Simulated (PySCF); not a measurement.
# C₅H₉BO₂: runs on many settings

Aim: see how C₅H₉BO₂ (`CB(C)[C@H]1COC1=O`) answers to the choice of functional, basis, grid and SCF options.

The runs use PySCF 2.14.0, with density-fitted response routines of our own; the level of theory stands in each step. All values are computed, except where a source is named. Atoms count from 0, in the outputs and in this text.

**1. Starting geometry**

17 atoms, charge 0, multiplicity 1; geometry from: GFN2-xTB.

Bonds of the start (Å): C0–B1 1.57, B1–C2 1.57, B1–C3 1.59, C3–C4 1.54, C4–O5 1.44, O5–C6 1.35, C6–O7 1.19, C6–C3 1.52, C0–H8 1.09, C0–H9 1.09, C0–H10 1.09, C2–H11 1.09, C2–H12 1.09, C2–H13 1.09, C3–H14 1.09, C4–H15 1.09, C4–H16 1.09.

**2. Nuclear shieldings: PBE0/pcSseg-1**

Job settings and geometry (Å):

```
{"job": {"kind": "nmr", "xc": "PBE0", "basis": "pcSseg-1"}, "charge": 0, "multiplicity": 1}
C     -1.440374     1.012046    -1.114522
B     -0.709850     0.191410     0.006724
C     -1.435667    -0.904236     0.870493
C      0.839456     0.473605     0.189672
C      1.767217    -0.483854     0.957936
O      2.453404    -0.815054    -0.264528
C      1.686144     0.028838    -0.994020
O      1.723608     0.267801    -2.158437
H     -2.419972     0.625479    -1.382818
H     -0.832248     1.062811    -2.017041
H     -1.582553     2.045356    -0.798099
H     -1.096691    -0.938131     1.904425
H     -1.220810    -1.886311     0.445869
H     -2.517282    -0.798165     0.873638
H      1.026418     1.526083     0.406483
H      2.450560    -0.026420     1.674441
H      1.301642    -1.369229     1.389873
```

With the program's defaults for keys left out, this is: GIAO PBE0/pcSseg-1 NMR shielding, non-relativistic, gas phase.

Launch:

```console
$ OMP_NUM_THREADS=1 python probes_run.py task.json out
```

This one command runs all jobs of the session in turn.

The log of the run:

```text
coarse grid: 14272 points
cycle   1  E = -370.5345762133  dE =  1.219e+00  |g| = 9.511e-01  |ddm| = 3.621e+00
cycle   2  E = -370.1806812240  dE =  3.539e-01  |g| = 1.686e+00  |ddm| = 1.954e+00
cycle   3  E = -370.6966410603  dE = -5.160e-01  |g| = 2.957e-01  |ddm| = 1.440e+00
cycle   4  E = -370.7135866251  dE = -1.695e-02  |g| = 8.547e-02  |ddm| = 2.483e-01
cycle   5  E = -370.7145689772  dE = -9.824e-04  |g| = 3.626e-02  |ddm| = 6.170e-02
cycle   6  E = -370.7148370671  dE = -2.681e-04  |g| = 5.201e-03  |ddm| = 2.776e-02
cycle   7  E = -370.7148422367  dE = -5.170e-06  |g| = 1.638e-03  |ddm| = 4.872e-03
final grid: 138016 points
cycle   8  E = -370.7807297378  dE = -2.636e-05  |g| = 1.487e-02  |ddm| = 2.878e-02
cycle   9  E = -370.7806622277  dE =  6.751e-05  |g| = 2.427e-02  |ddm| = 2.673e-02
cycle  10  E = -370.7807711242  dE = -1.089e-04  |g| = 2.742e-03  |ddm| = 1.742e-02
cycle  11  E = -370.7807725548  dE = -1.431e-06  |g| = 5.534e-04  |ddm| = 1.929e-03
cycle  12  E = -370.7807726054  dE = -5.053e-08  |g| = 1.679e-04  |ddm| = 4.232e-04
cycle  13  E = -370.7807726110  dE = -5.644e-09  |g| = 2.488e-05  |ddm| = 1.480e-04
cycle  14  E = -370.7807726112  dE = -1.436e-10  |g| = 9.614e-06  |ddm| = 3.632e-05
converged SCF energy = -370.7807726112

GIAO shielding tensors (ppm)
atom      isotropic    diamagn.    paramagn.     s11        s22        s33       span
  0 C      172.039     253.819     -81.780    150.323    178.046    187.748     37.426
  1 B       14.832     186.583    -171.751    -56.171    -16.670    117.335    173.506
  2 C      172.466     253.851     -81.385    154.686    175.113    187.600     32.913
  3 C      125.421     256.446    -131.026     87.807    133.296    155.159     67.352
  4 C      122.750     250.555    -127.805     92.422    117.091    158.738     66.316
  5 O       54.899     403.514    -348.615   -159.935     91.226    233.407    393.342
  6 C       13.489     254.832    -241.343    -92.343     62.815     69.996    162.339
  7 O      -88.378     401.581    -489.959   -329.853   -147.243    211.962    541.815
  8 H       30.582      30.980      -0.398     26.764     29.370     35.614      8.850
  9 H       29.894      31.873      -1.978     25.305     29.454     34.923      9.618
 10 H       31.031      30.321       0.710     26.874     29.236     36.985     10.111
 11 H       30.709      31.610      -0.900     26.249     30.343     35.536      9.287
 12 H       30.794      31.061      -0.267     26.956     29.468     35.958      9.002
 13 H       30.342      30.514      -0.172     26.295     29.215     35.516      9.221
 14 H       27.697      32.187      -4.490     24.422     28.674     29.995      5.573
 15 H       27.350      29.665      -2.315     24.792     25.998     31.259      6.467
 16 H       27.274      31.726      -4.452     24.474     26.694     30.654      6.180
```

Run time: 24 s. Hardware: 1 thread of Arm Neoverse V1, shared host; peak memory 0.81 GiB.

Shifts follow as δ = σ(reference) − σ, with reference shieldings (ppm) from runs at the same level and on the same kind of geometry: 1H TMS 31.72, 13C TMS 186.9, 17O H2O 336.1, 11B BF3·OEt2 100.1. The references are single molecules in the gas phase, so shifts against H2O, NH3, PH3, H3PO4 or CFCl3 are not on the usual liquid scales and can be off by tens of ppm. Atoms listed in one row are averaged.

```tsv
atoms	environment	σ (ppm)	δ (ppm)	δ scaled to CDCl3
C6	ester carbonyl carbon	13.5	173.4	167.4
C4	sp3 CH2 bonded to O	122.8	64.2	60.7
C3	sp3 CH bonded to B, α to a carbonyl	125.4	61.5	58.1
C0, C2	methyl carbon bonded to B	172.3	14.7	12.4
H16	hydrogen on an sp3 CH2 bonded to O	27.27	4.44	4.29
H15	hydrogen on an sp3 CH2 bonded to O	27.35	4.37	4.22
H14	hydrogen on an sp3 CH bonded to B, α to a carbonyl	27.70	4.02	3.90
H8, H9, H10, H11, H12, H13	hydrogen on a methyl carbon bonded to B	30.56	1.16	1.20
B1	boron bonded to 3 C	14.8	85.2	–
O7	ester carbonyl oxygen	-88.4	424.5	–
O5	ester alkoxy oxygen	54.9	281.2	–
```

The scaled column applies a straight-line fit of computed shieldings to shifts measured in CDCl3 (root-mean-square error 0.16 ppm for H, 1.9 ppm for C).

The run also stored atomic charges by several schemes (e):

```tsv
atoms	Mulliken	IAO	Hirshfeld	ESP fit
C0, C2	-0.52	-0.58	-0.20	-0.72
B1	0.51	0.35	0.22	0.76
C3	-0.63	-0.35	-0.11	-0.65
C4	0.16	-0.05	0.01	0.27
O5	-0.42	-0.36	-0.12	-0.44
C6	0.51	0.54	0.21	0.81
O7	-0.37	-0.42	-0.25	-0.53
```

Mayer bond orders: C0–B1 1.07, B1–C2 1.09, B1–C3 0.86, C3–C4 1.03, C4–O5 0.88, O5–C6 1.08, C6–O7 2.02, C6–C3 0.96.

Ring of atoms C3, C4, O5, C6: NICS(0) -4.2, NICS(1) -2.0, NICS(1)zz -1.3 ppm (means of both faces). The ring holds saturated atoms, so no π current runs round it: these values come from its σ bonds, any local π bonds and neighbouring rings, and say nothing of aromaticity.

**3. TDDFT and polarisability: PBE0/def2-SVPD**

Same as in step 2 but for these lines:

```diff
@@ -1,2 +1,2 @@
-{"job": {"kind": "nmr", "xc": "PBE0", "basis": "pcSseg-1"}, "charge": 0, "multiplicity": 1}
+{"job": {"kind": "uv", "xc": "PBE0", "basis": "def2-SVPD", "nstates": 6, "ntriplets": 2}, "charge": 0, "multiplicity": 1}
 C     -1.440374     1.012046    -1.114522
```

Method: TDDFT PBE0/def2-SVPD, vertical, gas phase, core orbitals frozen in the response.

The log of the run:

```text
coarse grid: 14272 points
cycle   1  E = -370.3340288720  dE =  1.153e+00  |g| = 9.131e-01  |ddm| = 6.193e+00
cycle   2  E = -369.9809415637  dE =  3.531e-01  |g| = 1.648e+00  |ddm| = 3.714e+00
cycle   3  E = -370.4910897160  dE = -5.101e-01  |g| = 2.784e-01  |ddm| = 2.717e+00
cycle   4  E = -370.5066794363  dE = -1.559e-02  |g| = 8.249e-02  |ddm| = 3.869e-01
cycle   5  E = -370.5076555915  dE = -9.762e-04  |g| = 3.601e-02  |ddm| = 1.140e-01
cycle   6  E = -370.5079298601  dE = -2.743e-04  |g| = 4.674e-03  |ddm| = 5.080e-02
cycle   7  E = -370.5079342538  dE = -4.394e-06  |g| = 1.589e-03  |ddm| = 9.990e-03
final grid: 138016 points
cycle   8  E = -370.5723727593  dE = -3.018e-05  |g| = 1.388e-02  |ddm| = 1.442e-01
cycle   9  E = -370.5723098455  dE =  6.291e-05  |g| = 2.279e-02  |ddm| = 4.474e-02
cycle  10  E = -370.5724111761  dE = -1.013e-04  |g| = 2.494e-03  |ddm| = 2.808e-02
cycle  11  E = -370.5724124131  dE = -1.237e-06  |g| = 5.416e-04  |ddm| = 3.148e-03
cycle  12  E = -370.5724124644  dE = -5.127e-08  |g| = 1.724e-04  |ddm| = 7.871e-04
cycle  13  E = -370.5724124705  dE = -6.090e-09  |g| = 2.779e-05  |ddm| = 2.877e-04
cycle  14  E = -370.5724124707  dE = -1.914e-10  |g| = 1.031e-05  |ddm| = 8.279e-05
converged SCF energy = -370.5724124707

Static polarisability (au): isotropic 76.350, principal 62.863 81.061 85.127

Singlet excitations
state   eV       nm        f      main configurations
  1   5.6594    219.1   0.02501   H->L 0.84
  2   6.1828    200.5   0.00051   H-2->L 0.69, H-1->L 0.27
  3   6.3425    195.5   0.00409   H->L+2 0.30, H-3->L 0.26, H->L+1 0.17
  4   6.6284    187.0   0.00892   H-1->L 0.39, H->L+2 0.19, H-2->L 0.12
  5   6.9195    179.2   0.00682   H-3->L 0.62, H-1->L 0.24
  6   7.3570    168.5   0.02690   H->L+1 0.62, H->L+2 0.32

Triplet excitations (Tamm-Dancoff, eV): 5.1794 5.6715
```

It took 40 s on 1 thread of Arm Neoverse V1, shared host; peak memory 0.93 GiB.

Frontier orbitals and where they lie:

```tsv
orbital	eV	atoms
HOMO−3	-9.43	C2 19 %, B1 18 %, C3 13 %
HOMO−2	-9.05	C0 25 %, B1 20 %, C2 12 %
HOMO−1	-8.83	O5 29 %, O7 28 %, C4 11 %
HOMO	-8.12	O7 50 %, C3 14 %, O5 12 %
LUMO	-1.05	B1 38 %, C3 12 %, C2 11 %
LUMO+1	0.09	B1 33 %, C6 8 %, C2 7 %
LUMO+2	0.51	C6 30 %, O7 19 %, O5 12 %
```

With each of the 6 states as a Gaussian band of 0.4 eV half-width at 1/e, the curve within the window shown has maxima at 219 nm (ε 1,000), 170 nm (ε 1,200) L/(mol cm). Beyond the last state computed it falls off for lack of states. The curve at chosen wavelengths:

(nm, ε (L/mol/cm)): (162, 630), (165, 959), (169, 1194), (172, 1161), (175, 1026), (179, 848), (182, 765), (185, 709), (189, 634), (192, 567), (195, 501), (199, 454), (202, 475), (205, 553), (208, 675), (212, 861), (215, 972), (218, 1024), (222, 987), (225, 888), (228, 751), (232, 549), (235, 408), (238, 289), (242, 170), (245, 109)

Further results of this job:

```tsv
property	computed
dipole moment (D)	4.23
polarisability (Å³)	11.31
HOMO–LUMO gap (eV)	7.07
−ε(HOMO) (eV)	8.12
```

(Part 1 of 2 ends here.)
